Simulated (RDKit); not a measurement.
# SiH2IF (SMILES F[SiH2]I): levels of theory compared

Aim: a comparison of 3 runs (MMFF94, UFF, extended Hückel) of SiH2IF. The job is set up through a Python script.

The results are computed with RDKit 2026.09.1.

## (1) The structure to begin with

SiH2IF: 5 atoms, total charge 0, spin state singlet. SMILES: `F[SiH2]I`. The coordinates come from a PBE0-D4/def2-TZVP relaxation.

Bond lengths: F1–Si2 1.592 Å, Si2–I3 2.422 Å, Si2–H4 1.476 Å, Si2–H5 1.477 Å. Angles: F1–Si2–I3 109.3°, F1–Si2–H4 108.3°, F1–Si2–H5 108.3°, I3–Si2–H4 108.9°, I3–Si2–H5 108.9°, H4–Si2–H5 113.0°.

## (2) The energy at MMFF94 (run 1)

File mol.sdf:

```

     RDKit          3D

  5  4  0  0  0  0  0  0  0  0999 V2000
   -0.4171   -0.2532    1.5472 F   0  0  0  0  0  0  0  0  0  0  0  0
    0.1365   -0.1413    0.0583 Si  0  0  0  0  0  4  0  0  0  0  0  0
   -1.2299    1.4219   -1.1880 I   0  0  0  0  0  0  0  0  0  0  0  0
    0.0401   -1.4721   -0.5739 H   0  0  0  0  0  0  0  0  0  0  0  0
    1.5202    0.3710    0.1150 H   0  0  0  0  0  0  0  0  0  0  0  0
  2  1  1  0
  3  2  1  0
  4  2  1  0
  5  2  1  0
M  END
$$$$
```

File job.py:

```python
import json
import numpy as np
from rdkit import Chem
from rdkit.Chem import AllChem

molecule = Chem.MolFromMolFile("mol.sdf", removeHs=False)
symbols = [a.GetSymbol() for a in molecule.GetAtoms()]
start = molecule.GetConformer().GetPositions().copy()

props = AllChem.MMFFGetMoleculeProperties(molecule, mmffVariant="MMFF94")
ff = AllChem.MMFFGetMoleculeForceField(molecule, props)
e = ff.CalcEnergy()
g = np.array(ff.CalcGrad()).reshape(-1, 3)
print(f"MMFF94 energy {e:.5f} kcal/mol, gradient norm {np.linalg.norm(g):.4f} kcal/mol/angstrom")
print("atom  type  charge   gradient")
for i, a in enumerate(symbols):
    print(f"{a:<2}{i + 1:<3} {props.GetMMFFAtomType(i):4d} {props.GetMMFFPartialCharge(i):8.4f}  " + " ".join(f"{c:9.4f}" for c in g[i]))
names = ["Bond", "Angle", "StretchBend", "Oop", "Torsion", "VdW", "Ele"]
terms = []
for name in names:
    for other in names:
        getattr(props, f"SetMMFF{other}Term")(other == name)
    terms.append(AllChem.MMFFGetMoleculeForceField(molecule, props).CalcEnergy())
    print(f"{name:<12} {terms[-1]:11.5f} kcal/mol")
json.dump(dict(symbols=symbols, start=start.tolist(), energy=e, gradient=g.tolist(), charges_other=[props.GetMMFFPartialCharge(i) for i in range(len(symbols))], atom_types=[str(props.GetMMFFAtomType(i)) for i in range(len(symbols))], energy_term_names=names, energy_terms=terms), open("results.json", "w"))
```

Started as:

```sh
$ python job.py
```

Standard output:

```text
MMFF94 energy 0.26441 kcal/mol, gradient norm 12.8045 kcal/mol/angstrom
atom  type  charge   gradient
F 1     11  -0.4110     3.4832    0.4975   -8.8071
Si2     19   1.1130    -1.6757    0.1984    2.9522
I 3     14  -0.3020     3.4510   -3.9296    3.1030
H 4      5  -0.2000    -1.9468    2.4791    1.6995
H 5      5  -0.2000    -3.3117    0.7546    1.0524
Bond             0.17080 kcal/mol
Angle            0.11061 kcal/mol
StretchBend     -0.01700 kcal/mol
Oop              0.00000 kcal/mol
Torsion          0.00000 kcal/mol
VdW              0.00000 kcal/mol
Ele              0.00000 kcal/mol
```

It took 0.12 s on 1 thread of Intel Xeon 6975P-C (Granite Rapids), shared host.

## (3) The energy at UFF (run 2)

File mol.xyz:

```xyz
5

F     -0.417100    -0.253200     1.547200
Si     0.136500    -0.141300     0.058300
I     -1.229900     1.421900    -1.188000
H      0.040100    -1.472100    -0.573900
H      1.520200     0.371000     0.115000
```

File job.py:

```python
# UFF energy with RDKit
import json
import numpy as np
from rdkit import Chem
from rdkit.Chem import AllChem
from rdkit.Chem import rdDetermineBonds

molecule = Chem.MolFromXYZFile("mol.xyz")
rdDetermineBonds.DetermineBonds(molecule, charge=0)
print("perceived SMILES:", Chem.MolToSmiles(Chem.RemoveHs(molecule)))
symbols = [a.GetSymbol() for a in molecule.GetAtoms()]
start = molecule.GetConformer().GetPositions().copy()

ff = AllChem.UFFGetMoleculeForceField(molecule)
e = ff.CalcEnergy()
g = np.array(ff.CalcGrad()).reshape(-1, 3)
print(f"UFF energy {e:.5f} kcal/mol, gradient norm {np.linalg.norm(g):.4f} kcal/mol/angstrom")
json.dump(dict(symbols=symbols, start=start.tolist(), energy=e, gradient=g.tolist()), open("results.json", "w"))
```

Started as:

```sh
$ python job.py
```

Standard output:

```text
perceived SMILES: F[SiH2]I
UFF energy 2.79771 kcal/mol, gradient norm 72.4959 kcal/mol/angstrom
```

Wall time 0.14 s (1 thread of Intel Xeon 6975P-C (Granite Rapids), shared host).

## (4) The charge distribution at extended Hückel (run 3)

mol.xyz is that of step 3.

File job.py:

```python
# eht eht with RDKit
import json
import numpy as np
from rdkit import Chem
from rdkit.Chem import AllChem
from rdkit.Chem import rdDetermineBonds
from rdkit.Chem import rdEHTTools

m = Chem.MolFromXYZFile("mol.xyz")
symbols = [a.GetSymbol() for a in m.GetAtoms()]
start = m.GetConformer().GetPositions().copy()

ok, res = rdEHTTools.RunMol(m, keepOverlapAndHamiltonianMatrices=True)
if not ok:
    raise RuntimeError("the extended Hueckel run failed")
eps = np.array(res.GetOrbitalEnergies())
nel = res.numElectrons
homo = (nel + 1) // 2 - 1
print(f"{res.numOrbitals} orbitals, {nel} valence electrons, sum of one-electron energies {res.totalEnergy:.4f} eV")
for i in range(max(0, homo - 5), min(len(eps), homo + 6)):
    print(f"{i + 1:4d} {eps[i]:10.4f} eV", "(HOMO)" if i == homo else "(LUMO)" if i == homo + 1 else "")
q = np.array(res.GetAtomicCharges())
print("Mulliken charges:", " ".join(f"{a}{i + 1}={c:+.3f}" for i, (a, c) in enumerate(zip(symbols, q))))
op = res.GetReducedOverlapPopulationMatrix()
pairs = [(k, i, op[i * (i + 1) // 2 + k]) for i in range(len(symbols)) for k in range(i) if abs(op[i * (i + 1) // 2 + k]) > 0.1]
print("reduced overlap populations above 0.1")
for k, i, p in pairs:
    print(f"  {symbols[k]}{k + 1}-{symbols[i]}{i + 1} {p:7.3f}")
json.dump(dict(symbols=symbols, start=start.tolist(), energy=res.totalEnergy * 23.060548, homo=eps[homo], lumo=eps[homo + 1] if homo + 1 < len(eps) else None, orbital_energies=eps.round(4).tolist(), charges_mulliken=q.tolist(), bond_orders=[[k + 1, i + 1, round(p, 4)] for k, i, p in pairs], nel=nel), open("results.json", "w"))
```

Started as:

```sh
$ python job.py
```

Standard output:

```text
14 orbitals, 20 valence electrons, sum of one-electron energies -374.5804 eV
   5   -18.1341 eV
   6   -17.1050 eV
   7   -14.9378 eV
   8   -13.5154 eV
   9   -12.7008 eV
  10   -12.6197 eV (HOMO)
  11     3.7622 eV (LUMO)
  12     6.7045 eV
  13    10.1107 eV
  14    20.5964 eV
Mulliken charges: F1=-0.696 Si2=+1.434 I3=-0.269 H4=-0.234 H5=-0.234
reduced overlap populations above 0.1
  F1-Si2   0.406
  Si2-I3   0.717
  Si2-H4   0.728
  Si2-H5   0.728
```

Wall time 0.12 s (1 thread of Intel Xeon 6975P-C (Granite Rapids), shared host).

Atomic charges (e):

```
atom  Mulliken
  F1    -0.696
 Si2    +1.434
  I3    -0.269
  H4    -0.234
  H5    -0.234
```

## (5) The series

```
run            level        task  energy (Eh)  largest force (eV/Å)  wall time
  1           MMFF94      energy     0.000421                 0.411     0.12 s
  2              UFF      energy     0.004458                 2.271     0.14 s
  3  extended Hückel  properties   -13.765575                     –     0.12 s
```

## (6) Results

| quantity | value |
| --- | --- |
| run 3: sum of orbital energies | -13.76557 Eh |
| run 3: HOMO energy | -12.62 eV |
| run 3: LUMO energy | 3.76 eV |
| run 3: HOMO–LUMO gap | 16.38 eV |

Force-field and semi-empirical energies have zeros of their own, so their totals don't compare. All runs together took 0.38 s, the longest 0.14 s.
